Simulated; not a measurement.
# LuP (zincblende): a single-point run

Wanted: a converged single-point run for LuP (zincblende), and a check of what comes out. The structure is shown as the input types it.

Method: DFT PBE, scalar-relativistic, plane waves, PAW, computed with an electronic-structure code.

1 further run of the same task is left out (it didn't finish).

### Step 1. Input and run

input.yaml reads:

```yaml
crystal:
  lattice:
    - [0.0, 3.0803980301, 3.0803980301]
    - [3.0803980301, 0.0, 3.0803980301]
    - [3.0803980301, 3.0803980301, 0.0]
  atoms:
    - { symbol: LUx, position: [0.0, 0.0, 0.0] }
    - { symbol: P, position: [0.25, 0.25, 0.25] }
basis:
  ecutwfc: 420
  ecutrho_ratio: 4
kpoints:
  mp_grid: { grid: [10, 10, 10] }
hamiltonian:
  xc: pbe
scf:
  occupations: { method: gaussian, width: 0.05 }
  max_iter: 50
output:
  forces: true
  stress: true
```

Command:

```console
$ dft run input.yaml --threads 2 --pin off --max-ram 2662MiB --backend cpu --events-out ev --progress --plain --runs-dir out
```

What it wrote:

```text
Error: YAML parse error: error: line 7 column 17: `LUx` is not an element symbol (H … Og, case-exact)
 --> <input>:7:17
  |
5 |     - [3.0803980301, 3.0803980301, 0.0]
6 |   atoms:
7 |     - { symbol: LUx, position: [0.0, 0.0, 0.0] }
  |                 ^ `LUx` is not an element symbol (H … Og, case-exact)
8 |     - { symbol: P, position: [0.25, 0.25, 0.25] }
9 | basis:
  |
```

Wall time 0.02 s (2 threads of Arm Neoverse V1, shared host); peak memory 0.02 GiB.

### Step 2. What went wrong

Nothing was computed: the input was turned down at the start. Its message: «line 7 column 17: `LUx` is not an element symbol (H … Og, case-exact)»

An atom's symbol is no element symbol as the program reads them.

Remedy: mend the symbol.

### Step 3. Again, with the input mended

Besides the cure, the input differs in scf.max_iter, output requests.

Changes to input.yaml since step 1:

```diff
@@ -6,3 +6,3 @@
   atoms:
-    - { symbol: LUx, position: [0.0, 0.0, 0.0] }
+    - { symbol: Lu, position: [0.0, 0.0, 0.0] }
     - { symbol: P, position: [0.25, 0.25, 0.25] }
@@ -17,3 +17,2 @@
   occupations: { method: gaussian, width: 0.05 }
-  max_iter: 50
 output:
@@ -21 +20,2 @@
   stress: true
+  eigenvalues: true
```

Command:

```console
$ dft run input.yaml --threads 2 --pin off --max-ram 2662MiB --backend cpu --events-out ev --progress --plain --runs-dir out
```

Excerpt of the output:

```text
[...]
Basis set: ecut = 420 eV, 1139 PW (Γ), exchange–correlation on 60×60×60 points (8 copies of the dense FFT grid, shifted against one another)
[...]
k-points: 47 of 1000 (time reversal used)
[...]
SCF iter   1: F=—  HF=-15490.191762 eV  |F-HF|=—  |Δ(HF+E_count)|=         —  Δρ=1.68e-3  dr2=1.82e-3  ethr=1.77e-3  ⟨swp⟩=5.4  Hψ=5039  notcnv=0
preconditioner: auto → none  [insulator: Δε(μ)=1.695 eV  Ē_g=12.407 eV  σ=0.050 eV  W_gap=1.00  n_scr=14 (ndim 8)  ℏωp=25.7 eV  f_vac=0.070  D(μ)=0.00/eV (n_scr^D=0)  ε∞_Penn≈5.3]
SCF iter   2: F=—  HF=-15490.191572 eV  |F-HF|=—  |Δ(HF+E_count)|=   1.90e-4  Δρ=7.19e-4  dr2=2.34e-4  ethr=6.08e-6  ⟨swp⟩=2.4  Hψ=2201  notcnv=0
[...]
SCF iter   5: F=—  HF=-15490.191840 eV  |F-HF|=—  |Δ(HF+E_count)|=   2.43e-7  Δρ=4.04e-5  dr2=7.63e-7  ethr=1.70e-8  ⟨swp⟩=3.1  Hψ=1903  notcnv=0
SCF iter   6: F=-15490.191841 eV  HF=-15490.191841 eV  |F-HF|=1.01e-7  |Δ(HF+E_count)|=   6.96e-7  Δρ=1.11e-5  dr2=7.30e-8  ethr=3.33e-10  ⟨swp⟩=6.8  Hψ=6375  notcnv=0
[...]
SCF converged after 6 iterations
Free energy (F): -15490.191841 eV
[...]
E sigma→0 (E₀):  -15490.191841 eV
Fermi energy:    7.892846 eV
[...]
  P = ⅓ Tr σ = -0.0051 GPa (-0.051 kbar)
[...]
```

It took 3.1 s on 2 threads of Arm Neoverse V1, shared host; peak memory 0.36 GiB.

### Step 4. What came out

```
                           quantity                    value
                          first try                  refused
                              cause   no such element symbol
                         second try  converged, 6 SCF cycles
energy (zero set by the potentials)           -15490.1918 eV
                           pressure                -0.01 GPa
                    gap on the mesh                  1.69 eV
                      largest force               0.000 eV/Å
```

What this shows: The second try converges in 6 SCF cycles. The gap of the reference lacks spin-orbit coupling, though the cell holds Lu.

These are semilocal Kohn-Sham gaps, which aren't the measured quantity. Such gaps usually fall short of the measured ones.
